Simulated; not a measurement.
**AcSb (CuPt type): from the first guess to the electronic structure**

Aim: bring AcSb (CuPt type) to zero pressure, then compute its bands, density of states and charges. This structure was made by substitution into a known type, so it needn't be the compound's stable form.

Computed with an electronic-structure code (DFT PBEsol, scalar-relativistic, plane waves, PAW, unless a step's input says otherwise).

**1. Starting point**

It takes space group R-3m (No. 166, trigonal). The conventional cell has a = 4.729 Å, b = 4.729 Å, c = 11.748 Å, α = 90.00°, β = 90.00°, γ = 120.00°. Around Ac (site symmetry -3m) lie 6 Sb at 3.36 Å. Around Sb (site symmetry -3m) lie 6 Ac at 3.36 Å.

Coordinates:

```cif
data_structure
_symmetry_space_group_name_H-M 'R-3m:H'
_symmetry_Int_Tables_number 166
_cell_length_a 4.7294
_cell_length_b 4.7294
_cell_length_c 11.7476
_cell_angle_alpha 90.000
_cell_angle_beta 90.000
_cell_angle_gamma 120.000
_cell_volume 227.56
loop_
_atom_site_label
_atom_site_type_symbol
_atom_site_symmetry_multiplicity
_atom_site_Wyckoff_symbol
_atom_site_fract_x
_atom_site_fract_y
_atom_site_fract_z
_atom_site_occupancy
Ac1 Ac 3 b 0.66667 0.33333 0.83333 1
Sb1 Sb 3 a 0.00000 0.00000 0.00000 1
```

**2. The first run (PBEsol, 6×6×6 mesh)**

Contents of input.yaml:

```yaml
crystal:
  lattice:
    - [2.3647195051, 1.3652714428, 3.9158669471]
    - [-2.3647195051, 1.3652714428, 3.9158669471]
    - [0.0, -2.7305428857, 3.9158669471]
  atoms:
    - { symbol: Ac, position: [0.5, 0.5, 0.5] }
    - { symbol: Sb, position: [0.0, 0.0, 0.0] }
basis:
  ecutwfc: 600
  ecutrho_ratio: 5
kpoints:
  mp_grid: { grid: [6, 6, 6] }
hamiltonian:
  xc: pbesol
scf:
  occupations: { method: gaussian, width: 0.05 }
output:
  forces: true
  stress: true
  eigenvalues: true
relax:
  f_tol: 0.04
  max_steps: 40
  cell: { stress_tol: 0.4, fix: [volume] }
```

What it wrote, shortened:

```text
Warning: RAYON_NUM_THREADS=4 ignored (pool sized by the plan → 4); use --threads N
[...]
Pseudopotentials: kind: paw
Pseudopotential: Ac, paw, valence charge 21, recommended cutoff 590 eV (normal), Ac.paw
Pseudopotential: Sb, paw, valence charge 15, recommended cutoff 420 eV (normal), Sb.paw
Functional definition: PBEsol
[...]
Crystal: 2 atoms, lattice volume = 75.854 Å³
Basis set: ecut = 600 eV, 2571 PW (Γ), exchange–correlation on 90×90×90 points (8 copies of the dense FFT grid, shifted against one another)
Bands: 22, of which v1, the nominal top of the filled ones, is band 18 counted from 1 (17 counted from 0)
Symmetry: 12 space group operations
Space group: R-3m (ITA 166), of the structure as read, at distance tolerance 4.2e-5 Å
k-points: 32 of 216
[...]
SCF iter   1: F=—  HF=-22269.540004 eV  |F-HF|=—  |Δ(HF+E_count)|=         —  Δρ=3.78e-2  dr2=1.80e0  ethr=3.10e-3  ⟨swp⟩=10.2  Hψ=4499  notcnv=0
[...]
relax step   1: F+E_penalty+E_count = -22268.86138577 eV  Δ(F+E_penalty+E_count) = +0.000e0 eV  max|allowed force component| = 7.152e-29 eV/Å  Δτ_max = 0.0000 Å  P = -0.495 GPa  Ω = 75.854 Å³  fix = [volume]  reactions: volume -0.495 GPa  (7 SCF iters, dr2 threshold 1.00e-7 eV, accepted)
[...]
relax step   2: F+E_penalty+E_count = -22268.86138578 eV  Δ(F+E_penalty+E_count) = -7.072e-9 eV  max|allowed force component| = 6.311e-30 eV/Å  Δτ_max = 0.0000 Å  P = -0.495 GPa  Ω = 75.854 Å³  fix = [volume]  reactions: volume -0.495 GPa  stress off target by 3.60e-1 GPa on what of the [...]
SCF converged after 3 iterations
Free energy (F): -22268.861386 eV
[...]
E sigma→0 (E₀):  -22268.861385 eV
Entropy (-TS):   -0.000001 eV (-0.000 meV/atom)
Fermi energy:    10.481705 eV
[...]
--- Forces (eV/Å), atoms counted from 1 ---
  atom   1  Ac    -0.00000000     0.00000000     0.00000000
  atom   2  Sb     0.00000000     0.00000000    -0.00000000
[...]
--- Stress (GPa, compression-positive) ---
       -0.314745      -0.000000       0.000000
        0.000000      -0.314745       0.000000
       -0.000000       0.000000      -0.854637
  P = ⅓ Tr σ = -0.4947 GPa (-4.947 kbar)
--- Band table (eV; the first three rows and the last of 32) ---
  k-point 0: bands = ["-63.6642", "-63.6642", "-63.6640", "-63.6513", "-63.6513", "-24.5110", "-16.9919", "-16.9919", "-16.9668", "-16.9653", "-16.9653", "-4.1264", "-4.1194", "-4.1194", "1.5818", "10.6397", "10.7000", "10.7000", "11.8917", "12.0057", "12.0057", "12.8559"]
[...]
--- Relaxed structure (1 steps of the walk, 1 accepted, 1 SCFs on fresh bases) ---
  F+E_penalty+E_count = -22268.86138578 eV   max|allowed force component| = 6.311e-30 eV/Å   (the final SCF, on the basis selected at the relaxed cell)
  cell:  # Å, volume = 75.8539 Å³
    - [2.3647195051051004, 1.3652714428137218, 3.915866947105811]
    - [-2.3647195051051004, 1.3652714428137218, 3.915866947105811]
    - [0.0, -2.7305428856774436, 3.9158669470883782]
  atoms:
    - { symbol: Ac, position: [0.5, 0.5, 0.5] }
    - { symbol: Sb, position: [0.0, 0.0, 0.0] }
```

Wall time 11 s (4 threads of an x86-64 CPU, shared host); peak memory 0.64 GiB.

How the relaxation went:

| step | energy from step 1 (meV/atom) | largest force component (eV/Å) | pressure (GPa) | volume (Å³/atom) |
| --- | --- | --- | --- | --- |
| 1 | 0.0 | 0.000 | -0.49 | 37.927 |
| 2 | 0.0 | 0.000 | -0.49 | 37.927 |

Step 1 is the start. Step 2 repeats the geometry before it on a plane-wave basis chosen anew for the final cell, which leaves the energy as it was. The run keeps the 12 symmetry operations that it found, so it can't reach a distortion that breaks them.

In short: volume 37.927 Å³/atom, pressure -0.49 GPa, metallic.

**3. Stepping to 37.554 Å³/atom, shape and atoms relaxed (PBEsol, 6×6×6 mesh)**

Contents of input.yaml:

```yaml
crystal:
  lattice:
    - [2.3569345486, 1.3607767961, 3.9029754166]
    - [-2.3569345486, 1.3607767961, 3.9029754166]
    - [0.0, -2.7215535922, 3.9029754165]
  atoms:
    - { symbol: Ac, position: [0.5, 0.5, 0.5] }
    - { symbol: Sb, position: [0.0, 0.0, 0.0] }
basis:
  ecutwfc: 600
  ecutrho_ratio: 5
kpoints:
  mp_grid: { grid: [6, 6, 6] }
hamiltonian:
  xc: pbesol
scf:
  occupations: { method: gaussian, width: 0.05 }
output:
  forces: true
  stress: true
  eigenvalues: true
relax:
  f_tol: 0.01
  max_steps: 40
  cell: { stress_tol: 0.1, fix: [volume] }
```

What it wrote, shortened:

```text
Warning: RAYON_NUM_THREADS=4 ignored (pool sized by the plan → 4); use --threads N
[...]
[... 4 set-up lines as earlier in the session ...]
[...]
Crystal: 2 atoms, lattice volume = 75.107 Å³
Basis set: ecut = 600 eV, 2523 PW (Γ), exchange–correlation on 90×90×90 points (8 copies of the dense FFT grid, shifted against one another)
Bands: 22, of which v1, the nominal top of the filled ones, is band 18 counted from 1 (17 counted from 0)
[... 2 set-up lines as earlier in the session ...]
k-points: 32 of 216
[...]
SCF iter   1: F=—  HF=-22269.546006 eV  |F-HF|=—  |Δ(HF+E_count)|=         —  Δρ=3.80e-2  dr2=1.80e0  ethr=3.10e-3  ⟨swp⟩=10.3  Hψ=4486  notcnv=0
[...]
        0.000000       0.052331       0.000000
       -0.000000       0.000000      -0.012677
  P = ⅓ Tr σ = 0.0307 GPa (0.307 kbar)
--- Band table (eV; the first three rows and the last of 32) ---
  k-point 0: bands = ["-63.4882", "-63.4882", "-63.4882", "-63.4755", "-63.4755", "-24.3424", "-16.8634", "-16.8634", "-16.8367", "-16.8365", "-16.8365", "-3.9594", "-3.9585", "-3.9585", "1.6852", "10.8084", "10.8159", "10.8159", "12.0905", "12.1046", "12.1046", "13.0007"]
[...]
--- Relaxed structure (2 steps of the walk, 2 accepted, 1 SCFs on fresh bases) ---
  F+E_penalty+E_count = -22268.86362858 eV   max|allowed force component| = 5.680e-29 eV/Å   (the final SCF, on the basis selected at the relaxed cell)
  cell:  # Å, volume = 75.1072 Å³
    - [2.366560903666229, 1.3663345747379263, 3.871288073748476]
    - [-2.366560903666229, 1.3663345747379263, 3.871288073748476]
    - [5.938652119632737e-35, -2.732669149618098, 3.8712880736982718]
  atoms:
    - { symbol: Ac, position: [0.5, 0.5, 0.5000000000000001] }
    - { symbol: Sb, position: [5.140122115356249e-37, 5.140122115356249e-37, 5.140122115085395e-37] }
```

Run time: 17 s. Hardware: 4 threads of an x86-64 CPU, shared host; peak memory 0.64 GiB.

The steps of the relaxation:

| step | energy from step 1 (meV/atom) | largest force component (eV/Å) | pressure (GPa) | volume (Å³/atom) |
| --- | --- | --- | --- | --- |
| 1 | 0.0 | 0.000 | 0.03 | 37.554 |
| 2 | -0.6 | 0.000 | 0.03 | 37.554 |
| 3 | -0.6 | 0.000 | 0.03 | 37.554 |

Step 1 is the start. Step 3 repeats the geometry before it on a plane-wave basis chosen anew for the final cell, which leaves the energy as it was.

Result: volume 37.554 Å³/atom, pressure 0.03 GPa, metallic.

**4. The same volume on the fine mesh**

Edit input.yaml of step 3 so:

```diff
@@ -2,5 +2,5 @@
   lattice:
-    - [2.3569345486, 1.3607767961, 3.9029754166]
-    - [-2.3569345486, 1.3607767961, 3.9029754166]
-    - [0.0, -2.7215535922, 3.9029754165]
+    - [2.3665609037, 1.3663345747, 3.8712880737]
+    - [-2.3665609037, 1.3663345747, 3.8712880737]
+    - [0.0, -2.7326691496, 3.8712880737]
   atoms:
@@ -12,3 +12,3 @@
 kpoints:
-  mp_grid: { grid: [6, 6, 6] }
+  mp_grid: { grid: [8, 8, 8] }
 hamiltonian:
```

What it wrote, shortened:

```text
Warning: RAYON_NUM_THREADS=4 ignored (pool sized by the plan → 4); use --threads N
[...]
[... 4 set-up lines as earlier in the session ...]
[...]
Crystal: 2 atoms, lattice volume = 75.107 Å³
Basis set: ecut = 600 eV, 2475 PW (Γ), exchange–correlation on 90×90×90 points (8 copies of the dense FFT grid, shifted against one another)
Bands: 22, of which v1, the nominal top of the filled ones, is band 18 counted from 1 (17 counted from 0)
[... 2 set-up lines as earlier in the session ...]
k-points: 65 of 512
[...]
SCF iter   1: F=—  HF=-22269.554996 eV  |F-HF|=—  |Δ(HF+E_count)|=         —  Δρ=3.80e-2  dr2=1.78e0  ethr=3.10e-3  ⟨swp⟩=10.0  Hψ=9153  notcnv=0
[...]
        0.010395       0.000000      -0.000000
       -0.000000       0.010395       0.000000
        0.000000       0.000000      -0.051056
  P = ⅓ Tr σ = -0.0101 GPa (-0.101 kbar)
--- Band table (eV; the first three rows and the last of 65) ---
  k-point 0: bands = ["-63.4886", "-63.4886", "-63.4886", "-63.4760", "-63.4760", "-24.3422", "-16.8687", "-16.8687", "-16.8419", "-16.8419", "-16.8419", "-3.9591", "-3.9582", "-3.9582", "1.6825", "10.8064", "10.8136", "10.8136", "12.0906", "12.1047", "12.1047", "13.0004"]
[...]
--- Relaxed structure (1 steps of the walk, 1 accepted, 1 SCFs on fresh bases) ---
  F+E_penalty+E_count = -22268.86950338 eV   max|allowed force component| = 7.152e-29 eV/Å   (the final SCF, on the basis selected at the relaxed cell)
  cell:  # Å, volume = 75.1072 Å³
    - [2.3665609036669415, 1.3663345747524194, 3.871288073711765]
    - [-2.3665609036669415, 1.3663345747524194, 3.871288073711765]
    - [0.0, -2.732669149604839, 3.871288073676471]
  atoms:
    - { symbol: Ac, position: [0.49999999999999994, 0.49999999999999994, 0.49999999999999994] }
    - { symbol: Sb, position: [0.0, 0.0, 0.0] }
```

Run time: 18 s. Hardware: 4 threads of an x86-64 CPU, shared host; peak memory 0.68 GiB.

The steps of the relaxation:

| step | energy from step 1 (meV/atom) | largest force component (eV/Å) | pressure (GPa) | volume (Å³/atom) |
| --- | --- | --- | --- | --- |
| 1 | 0.0 | 0.000 | -0.01 | 37.554 |
| 2 | 0.0 | 0.000 | -0.01 | 37.554 |

Step 1 is the start. Step 2 repeats the geometry before it on a plane-wave basis chosen anew for the final cell, which leaves the energy as it was. The run keeps the 12 symmetry operations that it found, so it can't reach a distortion that breaks them.

In short: volume 37.554 Å³/atom, pressure -0.01 GPa, a metal on this mesh.

**5. The volume search in one table**

| step | level | mesh | relaxed | volume (Å³/atom) | pressure (GPa) |
| --- | --- | --- | --- | --- | --- |
| 2 | PBEsol | 6×6×6 | shape, atoms | 37.927 | -0.49 |
| 3 | PBEsol | 6×6×6 | shape, atoms | 37.554 | 0.03 |
| 4 | PBEsol | 8×8×8 | shape, atoms | 37.554 | -0.01 |

The cell before and after:

| cell as typed | before | after | change |
| --- | --- | --- | --- |
| a (Å) | 4.774 | 4.739 | -0.7 % |
| b (Å) | 4.774 | 4.739 | -0.7 % |
| c (Å) | 4.774 | 4.739 | -0.7 % |
| α (°) | 59.39 | 59.92 | +0.54° |
| β (°) | 59.39 | 59.92 | +0.54° |
| γ (°) | 59.39 | 59.92 | +0.54° |
| volume (Å³/atom) | 37.927 | 37.554 | -1.0 % |
| shortest distance (Å) | 3.360 | 3.349 | -0.3 % |
| space group | R-3m | Fm-3m | changed |

**6. The electronic structure**

Contents of input.yaml:

```yaml
crystal:
  lattice:
    - [2.3665609037, 1.3663345748, 3.8712880737]
    - [-2.3665609037, 1.3663345748, 3.8712880737]
    - [0.0, -2.7326691496, 3.8712880737]
  atoms:
    - { symbol: Ac, position: [0.5, 0.5, 0.5] }
    - { symbol: Sb, position: [0.0, 0.0, 0.0] }
basis:
  ecutwfc: 600
  ecutrho_ratio: 5
kpoints:
  mp_grid: { grid: [8, 8, 8] }
  band_path:
    path:
      - [[0.0, 0.0, 0.0], [0.5, 0.5, 0.5], [0.75028864, 0.24971136, 0.5]]
      - [[0.5, -0.24971136, 0.24971136], [0.5, 0.0, 0.0], [0.0, 0.0, 0.0], [0.37485568, -0.37485568, 0.0]]
      - [[0.62514432, 0.0, 0.37485568], [0.5, 0.0, 0.5], [0.0, 0.0, 0.0]]
    npoints: 14
hamiltonian:
  xc: pbesol
scf:
  occupations: { method: gaussian, width: 0.05 }
  n_extra_bands: 12
output:
  forces: true
  stress: true
  eigenvalues: true
  populations: true
  hubbard: { sites: [{ species: Ac, l: f }] }
  dos: { projected: true, de: 0.02, nscf_kmesh: { grid: [12, 12, 12] } }
  bader: false
```

What it wrote:

```text
Warning: RAYON_NUM_THREADS=4 ignored (pool sized by the plan → 4); use --threads N
Ac: projections on atomic orbitals take those of the free atom [Xe 4f14] 5d10 5f0 6s2 6p6 6d1 7s2, of charge +0.00 (hamiltonian.pseudopotentials.projection_atoms); the dataset's partial waves leave at most 8.6e-6 of an orbital's norm unspanned inside its sphere
scf.n_extra_bands = 12 over 18 filled bands (N_el = 36.0): the run solves 30 bands
Engine: dft, x86_64-unknown-linux-gnu
[... 4 set-up lines as earlier in the session ...]
  exchange = pbesol_x
  correlation = pbesol_c
Crystal: 2 atoms, lattice volume = 75.107 Å³
Basis set: ecut = 600 eV, 2475 PW (Γ), exchange–correlation on 90×90×90 points (8 copies of the dense FFT grid, shifted against one another)
Bands: 30, of which v1, the nominal top of the filled ones, is band 18 counted from 1 (17 counted from 0)
[... 2 set-up lines as earlier in the session ...]
k-points: 65 of 512
Non-local potential: Ac, projectors of the file, l = 0: 3, l = 1: 3, l = 2: 3, l = 3: 3
Non-local potential: Sb, projectors of the file, l = 0: 2, l = 1: 2, l = 2: 2, l = 3: 2
PAW form: soft (Blöchl's): semilocal exchange-correlation on the pseudo side does not see the compensation charge
PAW frozen core: Ac, regenerated for the run's functional, and the local potential with it (the file was generated under x = pbe(κ = 0.804, μ = 0.2195149727645171), c = pbe(β = 0.06672455060314922))
PAW frozen core: Sb, regenerated for the run's functional, and the local potential with it (the file was generated under x = pbe(κ = 0.804, μ = 0.2195149727645171), c = pbe(β = 0.06672455060314922))
PAW one-centre angular grid: Ac, 590 points (default); XC on 64 Gauss nodes
PAW one-centre angular grid: Sb, 590 points (default); XC on 64 Gauss nodes
Initial density: superposition of atomic densities (chi_scale 0.1, normalization cell, long waves kept (reshape's long-wave potential 0.00 eV rms))
Initial wavefunctions: pseudopotential atomic-orbital guess
Functional: x = pbesol(κ = 0.804, μ = 0.12345679012345678), c = pbesol(β = 0.046)
SCF iter   1: F=—  HF=-22269.553571 eV  |F-HF|=—  |Δ(HF+E_count)|=         —  Δρ=3.80e-2  dr2=1.78e0  ethr=3.10e-3  ⟨swp⟩=8.3  Hψ=11906  notcnv=0  defer=21
preconditioner: auto → Kerker (q_TF=auto, 2.414 Å⁻¹)  [metal: Δε(μ)=0.006 eV  Ē_g=12.406 eV  σ=0.050 eV  W_gap=0.07  n_scr=14 (ndim 8)  ℏωp=16.0 eV  f_vac=0.000  D(μ)=0.55/eV (n_scr^D=0)]
SCF iter   2: F=—  HF=-22269.031897 eV  |F-HF|=—  |Δ(HF+E_count)|=   5.22e-1  Δρ=1.91e-2  dr2=4.79e-1  ethr=3.10e-3  ⟨swp⟩=2.9  Hψ=3757  notcnv=0  defer=428
SCF iter   3: F=—  HF=-22268.876817 eV  |F-HF|=—  |Δ(HF+E_count)|=   1.55e-1  Δρ=5.50e-3  dr2=3.24e-2  ethr=1.33e-3  ⟨swp⟩=4.2  Hψ=2973  notcnv=0  defer=428
SCF iter   4: F=—  HF=-22268.870174 eV  |F-HF|=—  |Δ(HF+E_count)|=   6.64e-3  Δρ=1.66e-3  dr2=4.66e-3  ethr=9.01e-5  ⟨swp⟩=2.6  Hψ=2425  notcnv=0  defer=424
SCF iter   5: F=—  HF=-22268.869468 eV  |F-HF|=—  |Δ(HF+E_count)|=   7.06e-4  Δρ=3.64e-4  dr2=1.09e-4  ethr=1.29e-5  ⟨swp⟩=2.0  Hψ=1795  notcnv=0  defer=424
SCF iter   6: F=—  HF=-22268.869498 eV  |F-HF|=—  |Δ(HF+E_count)|=   3.05e-5  Δρ=1.23e-4  dr2=1.52e-5  ethr=3.04e-7  ⟨swp⟩=2.0  Hψ=1965  notcnv=0  defer=424
SCF iter   7: F=—  HF=-22268.869503 eV  |F-HF|=—  |Δ(HF+E_count)|=   5.03e-6  Δρ=2.19e-5  dr2=2.25e-7  ethr=4.23e-8  ⟨swp⟩=2.0  Hψ=2165  notcnv=0  defer=424
SCF iter   8: F=-22268.869503 eV  HF=-22268.869503 eV  |F-HF|=4.72e-9  |Δ(HF+E_count)|=   6.90e-8  Δρ=3.71e-6  dr2=7.08e-9  ethr=2.78e-10  ⟨swp⟩=13.3  Hψ=13431  notcnv=0
SCF 1 converged in 8 iterations: F = -22268.869503 eV  dr2 = 7.08e-9
NSCF: frozen V_eff on 101 k-points
NSCF: frozen V_eff on 189 k-points
SCF converged after 8 iterations
Free energy (F): -22268.869503 eV
Harris-Foulkes:  -22268.869503 eV  (|F-HF|=4.72e-9)
Internal energy: -22268.868939 eV  (E = F + TS)
E sigma→0 (E₀):  -22268.869221 eV
Entropy (-TS):   -0.000565 eV (-0.282 meV/atom)
Fermi energy:    10.586765 eV
--- Per-component energies (eV) ---
  E_band       = -816.458169
  E_kinetic    = 604.891825
  E_local      = -5076.857355  (includes V_loc(G=0)·N_el)
  E_nonlocal   = 998.988798
  E_hartree    = 1955.789186
  E_xc         = -751.494408
  E_vxc        = -320.812954  (∫ρ·V_xc dr)
  E_paw        = -15980.207398  (= ΣΔE_a)
  E_vpaw       = -934.248319  (= ΣTr[D̂ρ^β])
  E_aug_tail   = 0.000677  (compensation charges beyond the density's cutoff)
  E_ewald      = -4020.549929
  E_core_change = 0.569666  (= ΣΔE_core)
  E_smearing   = -0.000565  (= −TS)
  E_closure    = -0.000000  (closes the sum)
  Σ components = -22268.869503   (vs F -22268.869503, Δ=0.00e0)
--- Forces (eV/Å), atoms counted from 1 ---
  atom   1  Ac    -0.00000000     0.00000000     0.00000000
  atom   2  Sb     0.00000000     0.00000000     0.00000000
  max |Σ_I F_I| component: 1.35e-28 eV/Å
--- Stress (GPa, compression-positive) ---
        0.010395      -0.000000       0.000000
       -0.000000       0.010395      -0.000000
       -0.000000      -0.000000      -0.051056
  P = ⅓ Tr σ = -0.0101 GPa (-0.101 kbar)
--- Band table (eV; the first three rows and the last of 65) ---
  k-point 0: bands = ["-63.4885", "-63.4885", "-63.4885", "-63.4759", "-63.4759", "-24.3422", "-16.8687", "-16.8687", "-16.8420", "-16.8419", "-16.8419", "-3.9591", "-3.9581", "-3.9581", "1.6825", "10.8064", "10.8136", "10.8136", "12.0906", "12.1047", "12.1047", "13.0004", "13.0004", "13.3309", "14.4092", "16.5503", "16.5503", "16.5530", "17.4800", "17.4827"]
  k-point 1: bands = ["-63.4885", "-63.4885", "-63.4885", "-63.4759", "-63.4759", "-24.3407", "-16.8689", "-16.8689", "-16.8419", "-16.8418", "-16.8418", "-4.0318", "-3.9607", "-3.9599", "1.8710", "9.9174", "10.3422", "10.3496", "12.1842", "12.3210", "12.3322", "13.6279", "13.6281", "14.2213", "14.8317", "16.4951", "16.4979", "16.5589", "17.3762", "17.5009"]
  k-point 2: bands = ["-63.4885", "-63.4885", "-63.4885", "-63.4759", "-63.4759", "-24.3370", "-16.8694", "-16.8694", "-16.8417", "-16.8414", "-16.8414", "-4.1975", "-3.9647", "-3.9643", "2.3467", "8.6416", "9.6647", "9.6732", "12.3335", "12.8745", "12.8859", "14.8154", "14.8165", "15.5515", "15.8870", "16.2552", "16.2598", "16.5790", "16.8229", "17.6381"]
  k-point 64: bands = ["-63.4885", "-63.4885", "-63.4885", "-63.4759", "-63.4759", "-24.3320", "-16.8701", "-16.8701", "-16.8416", "-16.8408", "-16.8408", "-4.4082", "-3.9695", "-3.9695", "3.1290", "7.2620", "9.0536", "9.0536", "13.4420", "14.4737", "14.4737", "14.5492", "14.9721", "14.9721", "16.1047", "16.1047", "16.3724", "16.6093", "17.6816", "18.8503"]
--- Löwdin populations: 2 sites ---
  site symbol       q [e]
     0     Ac     20.9331
     1     Sb     15.0432
  spilling = 0.000658 (of n_electrons = 36.000000)
--- Occupation matrices: 1 shell (Löwdin-built; ε = 2.00e-2, provisional) ---
  Ac0 f_5F: site group D3d (-3m)
  Ac0 f_5F -      Tr n = 0.1960  λ = 0.008 0.023 0.024 0.024 0.039 0.039 0.039  [7× z3 0.14 (T1u 0.43) Eu(0.57)]
  Tr n, λ and their labels are of the run-group-symmetrised matrices; stabiliser: 24 of 24 elements of G0×{1,Θ} (closed), max defect 1.7e-16 at τ = 4.2e-3
```

Wall time 28 s (4 threads of an x86-64 CPU, shared host); peak memory 0.83 GiB.

In short: volume 37.554 Å³/atom, pressure -0.01 GPa, metallic.

Band energies at the corners of the path (eV from the Fermi level), the three nearest on each side:

| point | filled | empty |
| --- | --- | --- |
| Γ | -8.90 | 0.22 0.23 0.23 |
| T | -3.33 -1.53 -1.53 | 2.85 3.89 3.89 |
| H2 | -1.83 -1.14 -1.14 | 2.37 2.38 3.57 |
| H0 | -1.83 -1.14 -1.14 | 2.37 2.38 3.57 |
| L | -3.32 -1.55 -1.54 | 2.85 3.88 3.90 |
| S0 | -1.83 -1.19 -0.90 | 1.18 3.83 3.99 |
| S2 | -1.83 -1.19 -0.90 | 1.18 3.83 3.99 |
| F | -0.18 -0.17 -0.13 | 3.40 3.55 4.93 |

Where fewer filled levels are listed, the next ones belong to bands that lie wholly more than 9 eV under the Fermi level.

Bands that cross the Fermi level on the path (counted from 0), with the number of crossings: 15: 4, 16: 4, 17: 4, 18: 2.

The density of states, summed over windows 1 eV wide (Fermi level at zero):

| from | to | total | Ac 5f | Ac 6d | Sb 5p |
| --- | --- | --- | --- | --- | --- |
| -7 | -6 | 0.00 | 0.00 | 0.00 | 0.00 |
| -6 | -5 | 0.00 | 0.00 | 0.00 | 0.00 |
| -5 | -4 | 0.00 | 0.00 | 0.00 | 0.00 |
| -4 | -3 | 0.10 | 0.00 | 0.03 | 0.05 |
| -3 | -2 | 1.36 | 0.06 | 0.32 | 0.70 |
| -2 | -1 | 2.98 | 0.10 | 0.95 | 1.76 |
| -1 | 0 | 1.55 | 0.13 | 0.45 | 0.92 |
| 0 | 1 | 0.35 | 0.04 | 0.24 | 0.06 |
| 1 | 2 | 1.13 | 0.18 | 0.78 | 0.11 |
| 2 | 3 | 1.71 | 0.34 | 1.11 | 0.09 |
| 3 | 4 | 3.36 | 0.76 | 1.89 | 0.15 |
| 4 | 5 | 3.96 | 1.70 | 1.53 | 0.23 |
| 5 | 6 | 9.40 | 7.67 | 0.93 | 0.13 |


**7. What came out**

| quantity | value |
| --- | --- |
| space group | Fm-3m (No. 225) |
| conventional cell | a = 6.698 Å, b = 6.698 Å, c = 6.698 Å, α = 90.00°, β = 90.00°, γ = 90.00° |
| volume | 37.554 Å³/atom |
| pressure | -0.01 GPa |
| gap | none (metal) |
| states at the Fermi level | about 0.1 per eV per cell |

**Reading.** Over the 3 runs shown the cell moved from 37.93 to 37.55 Å³/atom, a change of -1.0 %, where the pressure is zero within 0.01 GPa. The space group found at 0.01 Å changed from R-3m to Fm-3m. It comes out metallic, though with only 0.1 states per eV per cell at the Fermi level; the largest share of the states at the Fermi level is Sb 5p (48 % of the projected weight, then Ac 6d with 37 %). No spin–orbit coupling, a notable omission for heavy elements.
